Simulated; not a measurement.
**BiF3: pressure against volume**

An exercise on one series of results from a longer session: the logs are not shown, and one member is left open.

Program: an electronic-structure code. Level of theory: DFT LDA, scalar-relativistic. These are calculated values, not measurements.

## The system as given

The structure is cubic, space group Fm-3m (No. 225). The conventional cell has a = 5.785 Å, b = 5.785 Å, c = 5.785 Å, α = 90.00°, β = 90.00°, γ = 90.00°. Bi (site symmetry m-3m) is surrounded by 8 F at 2.51 Å. F (site symmetry m-3m) has 8 F at 2.51 Å as nearest neighbours. Around F (site symmetry -43m) lie 4 Bi at 2.51 Å and 4 F at 2.51 Å.

Structure file:

```
Bi F
1.0
     0.00000    2.89265    2.89265
     2.89265    0.00000    2.89265
     2.89265    2.89265    0.00000
Bi F
1 3
Cartesian
  0.0000 0.0000 0.0000
  2.8926 2.8926 2.8926
  1.4463 1.4463 1.4463
  4.3390 4.3390 4.3390
```

Atoms are numbered in the order of the input: Bi1, F2, F3, F4.

The first run:

input.yaml reads:

```yaml
crystal:
  lattice:
    - [0.0, 2.8535553427, 2.8535553427]
    - [2.8535553427, 0.0, 2.8535553427]
    - [2.8535553427, 2.8535553427, 0.0]
  atoms:
    - { symbol: Bi, position: [0.0, 0.0, 0.0] }
    - { symbol: F, position: [0.5, 0.5, 0.5] }
    - { symbol: F, position: [0.25, 0.25, 0.25] }
    - { symbol: F, position: [0.75, 0.75, 0.75] }
kpoints:
  mp_grid: { grid: [8, 8, 8] }
  band_path:
    path:
      - [0.0, 0.0, 0.0]
      - [0.5, 0.0, 0.5]
      - [0.625, 0.25, 0.625]
      - [0.375, 0.375, 0.75]
      - [0.0, 0.0, 0.0]
      - [0.5, 0.5, 0.5]
      - [0.5, 0.25, 0.75]
      - [0.5, 0.0, 0.5]
    npoints: 5
scf:
  occupations: { method: fermi_dirac, width: 0.01 }
hamiltonian:
  xc: lda
  pseudopotentials: { kind: all_electron, lapw: { basis_error: 0.0005 } }
output:
  forces: true
  stress: true
  eigenvalues: true
```

Command:

```
dft run input.yaml --threads 1 --pin off --max-ram 4096MiB --backend cpu --events-out ev --progress --plain --runs-dir out
```

Steps of the session up to this table: Volume × 0.96, LAPW; Volume × 0.96, PAW; Volume × 0.96, crystal datasets; Volume × 0.99, LAPW; Volume × 0.99, PAW; Volume × 0.99, crystal datasets; Volume × 1.02, LAPW; Volume × 1.02, PAW; Volume × 1.02, crystal datasets; Volume × 1.06, LAPW; Volume × 1.06, PAW; Volume × 1.06, crystal datasets.

One table of the session follows, with a row left open; its other results are not shown here.

```
          method  volume (Å³/atom)  pressure (GPa)  gap on the k mesh (eV)
            LAPW            11.618           -6.39                    4.09
            LAPW            11.981          -10.14                    3.93
            LAPW            12.344               ?                       ?
            LAPW            12.828          -16.56                    3.56
             PAW            11.618           -6.43                    4.10
             PAW            11.981          -10.17                    3.93
             PAW            12.344          -13.28                    3.77
             PAW            12.828          -16.59                    3.56
crystal datasets            11.618           -6.39                    4.09
crystal datasets            11.981          -10.14                    3.93
crystal datasets            12.344          -13.24                    3.76
crystal datasets            12.828          -16.56                    3.56
```

Estimate the missing values for LAPW, 12.344.

The run gave: pressure (GPa): -13.24; gap on the k mesh (eV): 3.77.

Limits of these values: Warnings in the runs' records: gradients without spin orbit, crystal datasets made.

Cost: 12 timed runs behind this (inputs of 4 atoms) took 3.1 to 27 s of wall time each (median 8.6 s), on one thread of Arm Neoverse V2. The hosts were shared with other jobs. The program was a development build.
